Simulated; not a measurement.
**C2H6FNOSi: molecular dynamics**

Purpose: to follow the molecule's vibrations and see whether its bonds hold. The start is relaxed first. Runs: 206 steps of 0.5 fs at constant energy (fourth-order Milne integrator), with velocities drawn for 400 K; 360 steps of 0.5 fs at constant energy, with velocities drawn for 400 K. SMILES of the start: FC1OCN1[SiH3].

Program: an electronic-structure code. Level of theory: RKS r2SCANh-D4/STO-3G. These are calculated values, not measurements.

## Step 1: Starting point

Bond lengths: F1–C2 1.280 Å, C2–O3 1.442 Å, O3–C4 1.432 Å, C2–N5 1.467 Å, C4–N5 1.398 Å, N5–Si6 1.669 Å, C2–H7 1.121 Å, C4–H8 1.074 Å, C4–H9 1.144 Å, Si6–H10 1.465 Å, Si6–H11 1.463 Å, Si6–H12 1.487 Å. Angles (14 of 22 angles, heavy atoms first): F1–C2–O3 111.2°, F1–C2–N5 113.5°, O3–C2–N5 87.3°, C2–O3–C4 87.5°, O3–C4–N5 90.3°, C2–N5–C4 87.8°, C2–N5–Si6 124.2°, C4–N5–Si6 128.1°, F1–C2–H7 114.7°, O3–C2–H7 113.0°, N5–C2–H7 114.3°, O3–C4–H8 114.1°, O3–C4–H9 104.3°, N5–C4–H8 118.6°.

Structure file:

```xyz
12

F    -1.1278    1.4168    0.8074
C    -0.1259    0.7135    1.1802
O    -0.5540   -0.4878    1.8529
C    -0.4429   -1.1589    0.5927
N     0.4061   -0.1527    0.1227
Si    0.6525    0.3348   -1.4541
H     0.6566    1.2792    1.7493
H    -0.0635   -2.1617    0.6612
H    -1.5123   -1.1770    0.1881
H    -0.6434    0.6809   -2.0424
H     1.5705    1.4740   -1.4525
H     1.2610   -0.8163   -2.1716
```

## Step 2: Preparing the start

File input.yaml:

```yaml
crystal:
  periodic: [false, false, false]
  atoms:
    - { symbol: F, position_ang: [-1.1278, 1.4168, 0.8074] }
    - { symbol: C, position_ang: [-0.1259, 0.7135, 1.1802] }
    - { symbol: O, position_ang: [-0.554, -0.4878, 1.8529] }
    - { symbol: C, position_ang: [-0.4429, -1.1589, 0.5927] }
    - { symbol: "N", position_ang: [0.4061, -0.1527, 0.1227] }
    - { symbol: Si, position_ang: [0.6525, 0.3348, -1.4541] }
    - { symbol: H, position_ang: [0.6566, 1.2792, 1.7493] }
    - { symbol: H, position_ang: [-0.0635, -2.1617, 0.6612] }
    - { symbol: H, position_ang: [-1.5123, -1.177, 0.1881] }
    - { symbol: H, position_ang: [-0.6434, 0.6809, -2.0424] }
    - { symbol: H, position_ang: [1.5705, 1.474, -1.4525] }
    - { symbol: H, position_ang: [1.261, -0.8163, -2.1716] }
basis:
  gaussian: { orbitals: STO-3G }
hamiltonian:
  xc: r2scanh
  dispersion: d4
relax:
  f_tol: 0.02
  max_steps: 40
scf:
  lower_state_search: "off"
```

Command:

```console
$ dft run input.yaml --threads 1 --pin off --max-ram 2048MiB --backend cpu --events-out ev --progress --plain --runs-dir out
```

Output, cut to the lines that bear on the results:

```text
Warning: RAYON_NUM_THREADS=1 ignored (pool sized by the plan → 1); use --threads N
[...]
Functional definition: r2SCANh
[...]
603 factors; integrals over basis functions are off by at most 1.0e-5 eV
[...]
mean field -16093.39229546 eV, -591.4212583650 hartree, gradient 1.2e-6 eV, S^2 0.000000; 0 other end points of the search recorded, 0 dependent functions left out
[...]
reference -16093.39230116 eV, -591.4212585744 hartree; 28, 28 occupied and 12, 12 virtual orbitals, 603 factors
relax step   1: F+E_penalty+E_count = -16093.46223132 eV  Δ(F+E_penalty+E_count) = +0.000e0 eV  max|allowed force component| = 5.234e0 eV/Å  Δτ_max = 0.0000 Å  (13 SCF iters, accepted)
[...]
relax step   3: F+E_penalty+E_count = -16094.62350163 eV  Δ(F+E_penalty+E_count) = -1.418e-1 eV  max|allowed force component| = 5.455e-1 eV/Å  Δτ_max = 0.1354 Å  (17 SCF iters, accepted)
[...]
relax step   5: F+E_penalty+E_count = -16094.67116519 eV  Δ(F+E_penalty+E_count) = -2.653e-2 eV  max|allowed force component| = 2.480e-1 eV/Å  Δτ_max = 0.0750 Å  (18 SCF iters, accepted)
[...]
relax step   7: F+E_penalty+E_count = -16094.68150127 eV  Δ(F+E_penalty+E_count) = -3.337e-3 eV  max|allowed force component| = 3.451e-1 eV/Å  Δτ_max = 0.1685 Å  (17 SCF iters, accepted)
[...]
relax step   9: F+E_penalty+E_count = -16094.69513470 eV  Δ(F+E_penalty+E_count) = -2.393e-3 eV  max|allowed force component| = 5.344e-2 eV/Å  Δτ_max = 0.0411 Å  (18 SCF iters, accepted)
[...]
relax step  11: F+E_penalty+E_count = -16094.69557899 eV  Δ(F+E_penalty+E_count) = -1.010e-4 eV  max|allowed force component| = 1.150e-2 eV/Å  Δτ_max = 0.0082 Å  (12 SCF iters, accepted)
Total energy: -16094.69558473 eV, -591.4691533625 hartree
Atom 0 at    -0.756488     1.770908     0.676372 Å, force    -0.000640    -0.000313    -0.003501 eV/Å
Atom 1 at    -0.046977     0.707425     1.228787 Å, force    -0.001395     0.004183     0.004737 eV/Å
Atom 2 at    -0.938959    -0.368596     1.733513 Å, force     0.006723     0.003731    -0.000751 eV/Å
Atom 3 at    -0.468309    -1.233180     0.619803 Å, force    -0.011497     0.005390     0.002289 eV/Å
Atom 4 at     0.585644    -0.222888     0.209351 Å, force    -0.001394    -0.009073     0.006416 eV/Å
Atom 5 at     0.577724     0.352733    -1.488555 Å, force     0.002078     0.000107    -0.008511 eV/Å
Atom 6 at     0.651000     1.109779     2.016974 Å, force     0.000363    -0.002422    -0.003559 eV/Å
Atom 7 at    -0.049788    -2.198794     0.983668 Å, force     0.007451     0.000601    -0.004401 eV/Å
Atom 8 at    -1.271407    -1.447971    -0.127133 Å, force     0.002569    -0.001981    -0.004377 eV/Å
Atom 9 at    -0.754438     0.597074    -2.000104 Å, force    -0.001764     0.001215     0.002417 eV/Å
Atom 10 at     1.358330     1.563364    -1.538238 Å, force    -0.002056    -0.000515     0.005229 eV/Å
Atom 11 at     1.190568    -0.685054    -2.280539 Å, force    -0.000438    -0.000923     0.004012 eV/Å
Dipole moment:     0.044713    -0.016765    -0.268473 e Å
Checks for a lower state left out: stability, starts, cluster_reference, orbital_swaps, neighbouring_geometries, increment
```

Wall time 48 s (1 thread of Arm Neoverse V1, shared host); peak memory 0.19 GiB.

Step by step:

```
step  energy from step 1 (eV)  largest force component (eV/Å)
   1                   0.0000                          5.2343
   2                  -1.0194                          1.7127
   3                  -1.1613                          0.5455
   4                  -1.1824                          0.5919
   5                  -1.2089                          0.2480
   6                  -1.2159                          0.1598
   7                  -1.2193                          0.3451
   8                  -1.2305                          0.2074
   9                  -1.2329                          0.0534
  10                  -1.2332                          0.0337
  11                  -1.2333                          0.0115
```

Step 1 is the start.

After: Bond lengths: F1–C2 1.393 Å, C2–O3 1.486 Å, O3–C4 1.486 Å, C2–N5 1.518 Å, C4–N5 1.517 Å, N5–Si6 1.793 Å, C2–H7 1.127 Å, C4–H8 1.114 Å, C4–H9 1.118 Å, Si6–H10 1.448 Å, Si6–H11 1.441 Å, Si6–H12 1.442 Å. Angles (14 of 22 angles, heavy atoms first): F1–C2–O3 112.4°, F1–C2–N5 114.4°, O3–C2–N5 92.0°, C2–O3–C4 88.7°, O3–C4–N5 92.0°, C2–N5–C4 86.4°, C2–N5–Si6 115.9°, C4–N5–Si6 117.8°, F1–C2–H7 108.7°, O3–C2–H7 113.1°, N5–C2–H7 115.5°, O3–C4–H8 112.2°, O3–C4–H9 112.6°, N5–C4–H8 113.9°.

## Step 3: Run 1

206 steps of 0.5 fs at constant energy (fourth-order milne integrator), with velocities drawn for 400 K, from the relaxed start.

File input.yaml:

```yaml
crystal:
  periodic: [false, false, false]
  atoms:
    - { symbol: F, position_ang: [-0.756488, 1.770908, 0.676372] }
    - { symbol: C, position_ang: [-0.046977, 0.707425, 1.228787] }
    - { symbol: O, position_ang: [-0.938959, -0.368596, 1.733513] }
    - { symbol: C, position_ang: [-0.468309, -1.23318, 0.619803] }
    - { symbol: "N", position_ang: [0.585644, -0.222888, 0.209351] }
    - { symbol: Si, position_ang: [0.577724, 0.352733, -1.488555] }
    - { symbol: H, position_ang: [0.651, 1.109779, 2.016974] }
    - { symbol: H, position_ang: [-0.049788, -2.198794, 0.983668] }
    - { symbol: H, position_ang: [-1.271407, -1.447971, -0.127133] }
    - { symbol: H, position_ang: [-0.754438, 0.597074, -2.000104] }
    - { symbol: H, position_ang: [1.35833, 1.563364, -1.538238] }
    - { symbol: H, position_ang: [1.190568, -0.685054, -2.280539] }
basis:
  gaussian: { orbitals: STO-3G }
hamiltonian:
  xc: r2scanh
  dispersion: d4
md:
  timestep: 0.5
  n_steps: 206
  ensemble: nve_milne
  temperature: 400.0
  initial_velocities: maxwell_boltzmann
  seed: 120228
scf:
  lower_state_search: "off"
```

Command:

```console
$ dft run input.yaml --threads 1 --pin off --max-ram 2048MiB --backend cpu --events-out ev --progress --plain --runs-dir out
```

Output, cut to the lines that bear on the results:

```text
Warning: RAYON_NUM_THREADS=1 ignored (pool sized by the plan → 1); use --threads N
[...]
[... 1 set-up line as earlier in the session ...]
[...]
601 factors; integrals over basis functions are off by at most 8.0e-6 eV
[...]
mean field -16094.62634202 eV, -591.4666087396 hartree, gradient 2.2e-6 eV, S^2 0.000000; 0 other end points of the search recorded, 0 dependent functions left out
[...]
reference -16094.62634773 eV, -591.4666089495 hartree; 28, 28 occupied and 12, 12 virtual orbitals, 601 factors
md step     0: t =     0.00 fs  T =   400.0 K  F+E_penalty+E_count = -16094.69557742 eV  E_kin = 0.517040 eV  conserved = -16094.17853743 eV  (13 SCF iters)
[...]
md step    25: t =    12.50 fs  T =   211.5 K  F+E_penalty+E_count = -16094.45202346 eV  E_kin = 0.273411 eV  conserved = -16094.17861232 eV  (20 SCF iters)
[...]
md step    50: t =    25.00 fs  T =   247.2 K  F+E_penalty+E_count = -16094.49801081 eV  E_kin = 0.319469 eV  conserved = -16094.17854139 eV  (20 SCF iters)
[...]
md step    75: t =    37.50 fs  T =   139.8 K  F+E_penalty+E_count = -16094.35915135 eV  E_kin = 0.180655 eV  conserved = -16094.17849652 eV  (20 SCF iters)
[...]
md step    98: t =    49.00 fs  T =   186.0 K  F+E_penalty+E_count = -16094.41907225 eV  E_kin = 0.240469 eV  conserved = -16094.17860323 eV  (20 SCF iters)
md step    99: t =    49.50 fs  T =   200.8 K  F+E_penalty+E_count = -16094.43818140 eV  E_kin = 0.259595 eV  conserved = -16094.17858601 eV  (20 SCF iters)
```

## Step 4: More of the same log: dynamics from the start

The log, continued, cut to the lines that bear on the results:

```text
md step   100: t =    50.00 fs  T =   210.8 K  F+E_penalty+E_count = -16094.45087102 eV  E_kin = 0.272493 eV  conserved = -16094.17837799 eV  (20 SCF iters)
[...]
md step   126: t =    63.00 fs  T =   176.6 K  F+E_penalty+E_count = -16094.40692308 eV  E_kin = 0.228314 eV  conserved = -16094.17860946 eV  (20 SCF iters)
[...]
md step   152: t =    76.00 fs  T =   203.8 K  F+E_penalty+E_count = -16094.44179687 eV  E_kin = 0.263374 eV  conserved = -16094.17842327 eV  (20 SCF iters)
[...]
md step   178: t =    89.00 fs  T =   300.2 K  F+E_penalty+E_count = -16094.56658655 eV  E_kin = 0.388037 eV  conserved = -16094.17855002 eV  (20 SCF iters)
[...]
md step   204: t =   102.00 fs  T =   173.2 K  F+E_penalty+E_count = -16094.40232813 eV  E_kin = 0.223852 eV  conserved = -16094.17847646 eV  (20 SCF iters)
[...]
Atom 4 at     0.597523    -0.213261     0.219473 Å, force     0.173701     0.492195    -0.842403 eV/Å
Atom 5 at     0.638998     0.318830    -1.540719 Å, force    -0.527692    -0.416472     1.238256 eV/Å
Atom 6 at     0.675640     1.154008     2.003634 Å, force    -0.279851    -0.179335    -0.292977 eV/Å
Atom 7 at    -0.167929    -2.172382     0.838570 Å, force     0.837939    -1.406939     0.830904 eV/Å
Atom 8 at    -1.363296    -1.386371    -0.181650 Å, force     1.093210     0.910841     1.122076 eV/Å
Atom 9 at    -0.687108     0.726199    -1.869494 Å, force    -0.460871     0.280290    -0.371094 eV/Å
Atom 10 at     1.549002     1.406878    -1.776428 Å, force     0.221496    -0.053319     0.135570 eV/Å
Atom 11 at     0.922834    -0.867312    -2.291223 Å, force     0.299623    -0.131322    -0.169549 eV/Å
Dipole moment:     0.115620     0.007271    -0.340545 e Å
Checks for a lower state left out: stability, starts, cluster_reference, orbital_swaps, neighbouring_geometries, increment
```

Run time: 12 min. Hardware: 1 thread of Arm Neoverse V1, shared host; peak memory 0.12 GiB.

## Step 5: Frames and traces

The trajectory, every 8 steps (energies from step 0):

| time (fs) | T (K) | potential energy change (meV/atom) | total energy change (meV/atom) |
| --- | --- | --- | --- |
| 0.0 | 400 | 0.0 | 0.00 |
| 4.0 | 237 | 17.6 | -0.01 |
| 8.0 | 90 | 33.4 | 0.00 |
| 12.0 | 207 | 20.8 | -0.01 |
| 16.0 | 209 | 20.6 | 0.00 |
| 20.0 | 228 | 18.6 | 0.01 |
| 24.0 | 229 | 18.5 | 0.01 |
| 28.0 | 168 | 25.0 | 0.00 |
| 32.0 | 163 | 25.6 | 0.00 |
| 36.0 | 171 | 24.6 | 0.01 |
| 40.0 | 254 | 15.8 | -0.01 |
| 44.0 | 234 | 17.8 | -0.01 |
| 48.0 | 164 | 25.4 | 0.00 |
| 52.0 | 152 | 26.8 | -0.01 |
| 56.0 | 197 | 21.8 | -0.01 |
| 60.0 | 217 | 19.7 | 0.00 |
| 64.0 | 199 | 21.6 | 0.00 |
| 68.0 | 189 | 22.7 | 0.00 |
| 72.0 | 178 | 23.9 | 0.00 |
| 76.0 | 204 | 21.1 | 0.01 |
| 80.0 | 187 | 22.9 | 0.00 |
| 84.0 | 186 | 23.1 | -0.01 |
| 88.0 | 274 | 13.5 | 0.00 |
| 92.0 | 198 | 21.8 | 0.00 |
| 96.0 | 93 | 33.0 | -0.01 |
| 100.0 | 193 | 22.3 | -0.01 |
| 103.0 | 205 | 21.0 | 0.00 |

time (fs), T (K) and a bar:
```
      0.0        400 ##############################
      4.5        229 ##########
      9.0        159 ##
     13.5        259 ##############
     18.0        161 ###
     22.5        139 
     27.0        161 ###
     31.5        203 #######
     36.0        171 ####
     40.5        265 ##############
     45.0        246 ############
     49.5        201 #######
     53.5        156 ##
     58.0        175 ####
     62.5        178 ####
     67.0        189 ######
     71.5        189 ######
     76.0        204 #######
     80.5        178 #####
     85.0        213 #########
     89.5        300 ###################
     94.0        172 ####
     98.5        159 ##
    103.0        205 ########
```

## Step 6: Snapshots as a file

Positions (Å) and forces (eV/Å):

```xyz
12
time_fs=13.0 T=232 dE=0.2176
F    -0.786    1.770    0.713    0.226    0.040   -0.308
C    -0.021    0.701    1.185   -1.408    0.008    0.012
O    -0.948   -0.345    1.723    0.425   -0.043   -0.146
C    -0.461   -1.255    0.644   -0.865    2.602   -1.465
N     0.556   -0.231    0.176    0.432   -0.096    0.680
Si    0.601    0.356   -1.483   -0.614   -0.018   -0.430
H     0.700    1.111    1.906    0.699    0.261    0.895
H    -0.004   -2.114    1.054    0.872   -2.300    0.725
H    -1.230   -1.494   -0.138   -0.004   -0.289    0.464
H    -0.748    0.678   -1.882   -0.044    0.152   -0.289
H     1.445    1.525   -1.605    0.017   -0.203    0.149
H     1.039   -0.757   -2.268    0.264   -0.114   -0.288
12
time_fs=26.0 T=205 dE=0.2526
F    -0.799    1.778    0.726    0.182    0.317   -0.094
C    -0.052    0.725    1.222    0.810   -0.692   -0.208
O    -0.931   -0.337    1.707   -0.565   -0.889    0.913
C    -0.451   -1.256    0.647    0.785   -1.591    1.263
N     0.564   -0.237    0.187   -0.173    0.319   -0.466
Si    0.595    0.345   -1.509    0.727    0.670    0.356
H     0.700    1.074    2.006   -0.375    0.180   -0.405
H     0.036   -2.262    1.019   -0.560    1.940   -0.211
H    -1.305   -1.604    0.041   -0.271    0.326   -0.922
H    -0.627    0.887   -2.042   -0.277    0.004    0.038
H     1.616    1.376   -1.480   -0.295   -0.018   -0.081
H     1.060   -0.692   -2.366    0.011   -0.565   -0.182
12
time_fs=38.5 T=172 dE=0.2952
F    -0.795    1.796    0.728    0.126   -0.569   -0.124
C    -0.062    0.705    1.220    0.328    1.134    0.782
O    -0.948   -0.385    1.757    0.335    0.868   -0.642
C    -0.452   -1.241    0.660    1.176   -1.946    0.360
N     0.560   -0.215    0.176   -0.413    0.101    0.710
Si    0.608    0.344   -1.536    0.355    0.617    1.026
H     0.662    1.168    2.004   -0.594   -0.847   -0.654
H    -0.002   -2.211    1.169   -0.684    1.602   -1.465
H    -1.159   -1.508   -0.166   -0.421   -0.291    0.575
H    -0.581    0.959   -2.067   -0.299   -0.054    0.035
H     1.647    1.359   -1.488   -0.119   -0.253   -0.290
H     0.939   -0.799   -2.317    0.210   -0.363   -0.315
12
time_fs=51.5 T=175 dE=0.2906
F    -0.785    1.790    0.723   -0.381    0.397    0.107
C    -0.091    0.716    1.234    0.738   -0.626    0.209
O    -0.938   -0.387    1.765    0.443   -0.496   -0.333
C    -0.439   -1.259    0.630   -2.153    2.336   -0.560
N     0.526   -0.179    0.194    0.203    0.054   -0.693
Si    0.625    0.344   -1.532   -0.146   -0.024    0.726
H     0.656    1.040    2.013   -0.115    0.495   -0.005
H     0.114   -2.135    0.903    0.377   -1.683    0.714
H    -1.381   -1.497    0.014    1.391   -0.103    0.053
H    -0.646    0.862   -1.948   -0.197    0.279   -0.265
H     1.699    1.286   -1.802   -0.269   -0.069    0.380
H     0.881   -0.847   -2.259    0.110   -0.560   -0.333
12
time_fs=64.5 T=211 dE=0.2445
F    -0.799    1.793    0.725   -0.011   -0.263    0.227
C    -0.061    0.724    1.258   -1.356   -0.180   -1.475
O    -0.901   -0.410    1.745   -0.737    0.831    0.536
C    -0.458   -1.218    0.607    0.500    0.188   -0.409
N     0.513   -0.152    0.178    0.740   -0.548    0.756
Si    0.617    0.319   -1.514    0.224    0.801    0.007
H     0.582    1.152    2.038    0.922    0.096    0.753
H    -0.089   -2.171    0.991    1.088   -0.687    0.267
H    -1.165   -1.522   -0.179   -1.073    0.402   -0.292
H    -0.590    0.907   -2.013   -0.386    0.123   -0.147
H     1.685    1.285   -1.702   -0.109   -0.250    0.136
H     0.854   -0.891   -2.215    0.198   -0.513   -0.358
12
time_fs=77.0 T=181 dE=0.2830
F    -0.820    1.789    0.743   -0.120    0.120   -0.024
C    -0.069    0.732    1.229    0.441   -0.255    0.465
O    -0.912   -0.388    1.751    0.416   -0.219   -0.279
C    -0.453   -1.199    0.568    1.834   -1.139    2.207
N     0.566   -0.169    0.200   -0.398    0.045   -0.598
Si    0.602    0.304   -1.512    1.188    0.842    0.451
H     0.687    1.099    1.983   -0.242    0.253    0.059
H     0.093   -2.201    0.806   -1.396    1.319   -0.116
H    -1.297   -1.335   -0.081   -1.178   -0.634   -1.358
H    -0.556    0.916   -2.090   -0.436    0.120    0.004
H     1.715    1.232   -1.500   -0.206    0.013   -0.471
H     0.916   -0.887   -2.219    0.097   -0.465   -0.340
12
time_fs=90.0 T=290 dE=0.1417
F    -0.847    1.783    0.760    0.281   -0.216   -0.195
C    -0.054    0.735    1.231    0.620    0.294    0.819
O    -0.899   -0.376    1.742   -0.123    0.148    0.108
C    -0.490   -1.204    0.587   -0.363   -0.164   -0.685
N     0.593   -0.193    0.195   -0.218   -0.003    0.582
Si    0.624    0.311   -1.520    0.242    0.270   -0.071
H     0.668    1.178    2.038   -0.748   -0.621   -0.978
H    -0.130   -2.219    0.937   -0.082    0.601   -0.498
H    -1.321   -1.329   -0.207    0.814   -0.041    1.004
H    -0.643    0.819   -1.943   -0.402    0.162   -0.185
H     1.644    1.301   -1.780   -0.060   -0.003    0.293
H     0.931   -0.859   -2.274    0.040   -0.428   -0.194
12
time_fs=103.0 T=205 dE=0.2517
F    -0.855    1.765    0.761    0.415   -0.145   -0.173
C    -0.047    0.724    1.235    0.252    0.756    0.194
O    -0.899   -0.356    1.749   -0.400   -0.466    0.465
C    -0.507   -1.182    0.597   -1.625    0.359   -2.137
N     0.598   -0.213    0.220    0.174    0.492   -0.842
Si    0.639    0.319   -1.541   -0.528   -0.416    1.238
H     0.676    1.154    2.004   -0.280   -0.179   -0.293
H    -0.168   -2.172    0.839    0.838   -1.407    0.831
H    -1.363   -1.386   -0.182    1.093    0.911    1.122
H    -0.687    0.726   -1.869   -0.461    0.280   -0.371
H     1.549    1.407   -1.776    0.222   -0.053    0.136
H     0.923   -0.867   -2.291    0.300   -0.131   -0.170
```

Reading of run 1. The temperature starts at 400 K and averages 191 K in the second half, where it ranges from 79 to 300 K; a mean near half the start is what vibrations about a minimum give, since they share energy equally between motion and strain. The total energy strays from its start by at most 0.02 meV/atom, under 0.1 % of the mean kinetic energy, so a step of 0.5 fs is short enough over this time. The bonds all hold.

## Step 7: Run 2

360 steps of 0.5 fs at constant energy, with velocities drawn for 400 K, starting from the last frame of an earlier run, with new velocities.

File input.yaml:

```yaml
crystal:
  periodic: [false, false, false]
  atoms:
    - { symbol: F, position_ang: [-0.855039, 1.765069, 0.76131] }
    - { symbol: C, position_ang: [-0.046571, 0.723466, 1.234582] }
    - { symbol: O, position_ang: [-0.898631, -0.355975, 1.74889] }
    - { symbol: C, position_ang: [-0.507304, -1.182255, 0.597141] }
    - { symbol: "N", position_ang: [0.597523, -0.213261, 0.219473] }
    - { symbol: Si, position_ang: [0.638998, 0.31883, -1.540719] }
    - { symbol: H, position_ang: [0.67564, 1.154008, 2.003634] }
    - { symbol: H, position_ang: [-0.167929, -2.172382, 0.83857] }
    - { symbol: H, position_ang: [-1.363296, -1.386371, -0.18165] }
    - { symbol: H, position_ang: [-0.687108, 0.726199, -1.869494] }
    - { symbol: H, position_ang: [1.549002, 1.406878, -1.776428] }
    - { symbol: H, position_ang: [0.922834, -0.867312, -2.291223] }
basis:
  gaussian: { orbitals: STO-3G }
hamiltonian:
  xc: r2scanh
  dispersion: d4
md:
  timestep: 0.5
  n_steps: 360
  ensemble: nve
  temperature: 400.0
  initial_velocities: maxwell_boltzmann
  seed: 417412
scf:
  lower_state_search: "off"
```

Command:

```console
$ dft run input.yaml --threads 1 --pin off --max-ram 2048MiB --backend cpu --events-out ev --progress --plain --runs-dir out
```

Output, cut to the lines that bear on the results:

```text
Warning: RAYON_NUM_THREADS=1 ignored (pool sized by the plan → 1); use --threads N
[...]
[... 1 set-up line as earlier in the session ...]
[...]
599 factors; integrals over basis functions are off by at most 1.0e-5 eV
[...]
mean field -16094.37480720 eV, -591.4573650054 hartree, gradient 3.1e-6 eV, S^2 0.000000; 0 other end points of the search recorded, 0 dependent functions left out
[...]
reference -16094.37481291 eV, -591.4573652154 hartree; 28, 28 occupied and 12, 12 virtual orbitals, 599 factors
md step     0: t =     0.00 fs  T =   400.0 K  F+E_penalty+E_count = -16094.44384881 eV  E_kin = 0.517040 eV  conserved = -16093.92680882 eV  (13 SCF iters)
[...]
md step    19: t =     9.50 fs  T =   225.2 K  F+E_penalty+E_count = -16094.21678540 eV  E_kin = 0.291055 eV  conserved = -16093.92573020 eV  (20 SCF iters)
[...]
md step    38: t =    19.00 fs  T =   162.2 K  F+E_penalty+E_count = -16094.13524548 eV  E_kin = 0.209663 eV  conserved = -16093.92558291 eV  (20 SCF iters)
[...]
md step    57: t =    28.50 fs  T =   358.4 K  F+E_penalty+E_count = -16094.38991535 eV  E_kin = 0.463278 eV  conserved = -16093.92663751 eV  (20 SCF iters)
[...]
md step    76: t =    38.00 fs  T =   240.2 K  F+E_penalty+E_count = -16094.23742697 eV  E_kin = 0.310493 eV  conserved = -16093.92693377 eV  (20 SCF iters)
md step    77: t =    38.50 fs  T =   215.2 K  F+E_penalty+E_count = -16094.20445212 eV  E_kin = 0.278160 eV  conserved = -16093.92629191 eV  (20 SCF iters)
md step    78: t =    39.00 fs  T =   199.5 K  F+E_penalty+E_count = -16094.18383007 eV  E_kin = 0.257878 eV  conserved = -16093.92595205 eV  (20 SCF iters)
```

(Continued in part 2 of 2.)
